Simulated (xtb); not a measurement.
# MoNCl3 (SMILES [N]#[Mo]([Cl])([Cl])[Cl]): GFN2-xTB

Wanted: a geometry optimisation of MoNCl3. 

Program for the calculation: xtb 6.7.1.

1 further run of the same task is left out (set aside as unsound or not needed).

### 1 The molecule

MoNCl3: 5 atoms, total charge 0, spin state singlet. As SMILES, `[N]#[Mo]([Cl])([Cl])[Cl]`. All atoms were displaced at random from a relaxed shape. The run starts from this shape.

Bond lengths: Mo1–N2 1.642 Å, Mo1–Cl3 2.293 Å, Mo1–Cl4 2.210 Å, Mo1–Cl5 2.164 Å. Angles: N2–Mo1–Cl3 105.5°, N2–Mo1–Cl4 105.9°, N2–Mo1–Cl5 108.5°, Cl3–Mo1–Cl4 111.3°, Cl3–Mo1–Cl5 112.2°, Cl4–Mo1–Cl5 112.9°.

### 2 A geometry optimisation at GFN2-xTB

detailed.inp

```
$opt
   hessian=lindh
$end
```

geom.xyz

```xyz
5
start
Mo    -0.01943000    -0.04439000     0.07157000
N      0.01263000    -0.05504000     1.71306000
Cl     2.17726000     0.00888000    -0.58515000
Cl    -1.07573000     1.81028000    -0.50168000
Cl    -1.03235000    -1.83269000    -0.60717000
```

Run with:

```console
$ xtb geom.xyz -o tight --input detailed.inp -P 1 > xtb.out 2> xtb.err
```

Standard output:

```text
* xtb version 6.7.1
[...]
          :  # basis functions                  44          :
[...]
          :  # electrons                        32          :
[...]
          :  Hamiltonian                  GFN2-xTB          :
[...]
          :  net charge                          0          :
          :  unpaired electrons                  0          :
[...]
   *** convergence criteria satisfied after 23 iterations ***
[...]
   *** GEOMETRY OPTIMIZATION CONVERGED AFTER 10 ITERATIONS ***
[...]
   *** convergence criteria satisfied after 3 iterations ***
[...]
         ::                     SUMMARY                     ::
         :::::::::::::::::::::::::::::::::::::::::::::::::::::
         :: total energy             -18.708340799319 Eh    ::
         :: gradient norm              0.000166135399 Eh/a0 ::
         :: HOMO-LUMO gap              1.266707205857 eV    ::
         ::.................................................::
         :: SCC energy               -18.760690075408 Eh    ::
         :: -> isotropic ES            0.062201318791 Eh    ::
         :: -> anisotropic ES          0.002551021486 Eh    ::
         :: -> anisotropic XC          0.013967493056 Eh    ::
         :: -> dispersion             -0.006567250189 Eh    ::
         :: repulsion energy           0.052349276089 Eh    ::
         :: add. restraining           0.000000000000 Eh    ::
         :: total charge              -0.000000000042 e     ::
         :::::::::::::::::::::::::::::::::::::::::::::::::::::
[...]
        16        2.0000           -0.3748947             -10.2014 (HOMO)
        17                         -0.3283441              -8.9347 (LUMO)
[...]
     #   Z          covCN         q      C6AA      α(0)
     1  42 Mo       3.374     0.606   366.333    46.050
     2   7 N        0.857    -0.425    31.425     8.140
     3  17 Cl       0.839    -0.061   100.977    15.373
     4  17 Cl       0.839    -0.060   100.973    15.372
     5  17 Cl       0.839    -0.061   100.974    15.372
[...]
molecular dipole:
                 x           y           z       tot (Debye)
 q only:       -0.005       0.031      -1.171
   full:       -0.009       0.057      -2.147       5.460
molecular quadrupole (traceless):
[...]
          | TOTAL ENERGY              -18.708340799319 Eh   |
          | GRADIENT NORM               0.000166135399 Eh/α |
          | HOMO-LUMO GAP               1.266707205857 eV   |
           -------------------------------------------------
[...]
```

Standard error:

```text
normal termination of xtb
```

It also wrote xtbopt.xyz:

```text
5
 energy: -18.708340799319 gnorm: 0.000166135399 xtb: 6.7.1
Mo           0.01352235882887       -0.02257760398519        0.02225660123818
N            0.02086411878570       -0.06761914882760        1.72819532749966
Cl           2.10809719240534        0.01118145357780       -0.56142362980491
Cl          -1.05631966255325        1.79706673147237       -0.50116853192066
Cl          -1.02378400746665       -1.83101143223738       -0.59722976701227
```

It took 0.15 s on 1 thread of Intel Xeon at 2.70GHz, shared host.

Step by step:

```csv
step,energy from the first frame kept (eV)
0,0.0000
1,-0.1591
2,-0.1767
3,-0.2003
4,-0.2047
5,-0.2069
6,-0.2073
7,-0.2075
8,-0.2075
9,-0.2075
```

After the run. Bond lengths: Mo1–N2 1.707 Å, Mo1–Cl3 2.175 Å, Mo1–Cl4 2.175 Å, Mo1–Cl5 2.175 Å. Angles: N2–Mo1–Cl3 105.3°, N2–Mo1–Cl4 105.4°, N2–Mo1–Cl5 105.4°, Cl3–Mo1–Cl4 113.3°, Cl3–Mo1–Cl5 113.3°, Cl4–Mo1–Cl5 113.1°.

### 3 Results

At GFN2-xTB:

| quantity | value |
| --- | --- |
| total energy at the end | -18.70834 Eh |
| dipole moment | 5.46 D |
| HOMO energy | -10.20 eV |
| LUMO energy | -8.93 eV |
| HOMO–LUMO gap | 1.27 eV |
| dispersion energy | -17.24 kJ/mol |
| mean polarisability (D4 model) | 100.3 bohr³ |

**Reading.** At the final geometry: Bond lengths: Mo1–N2 1.707 Å, Mo1–Cl3 2.175 Å, Mo1–Cl4 2.175 Å, Mo1–Cl5 2.175 Å. Angles: N2–Mo1–Cl3 105.3°, N2–Mo1–Cl4 105.4°, N2–Mo1–Cl5 105.4°, Cl3–Mo1–Cl4 113.3°, Cl3–Mo1–Cl5 113.3°, Cl4–Mo1–Cl5 113.1°. The optimisation took 10 steps and changed the energy by -0.208 eV.
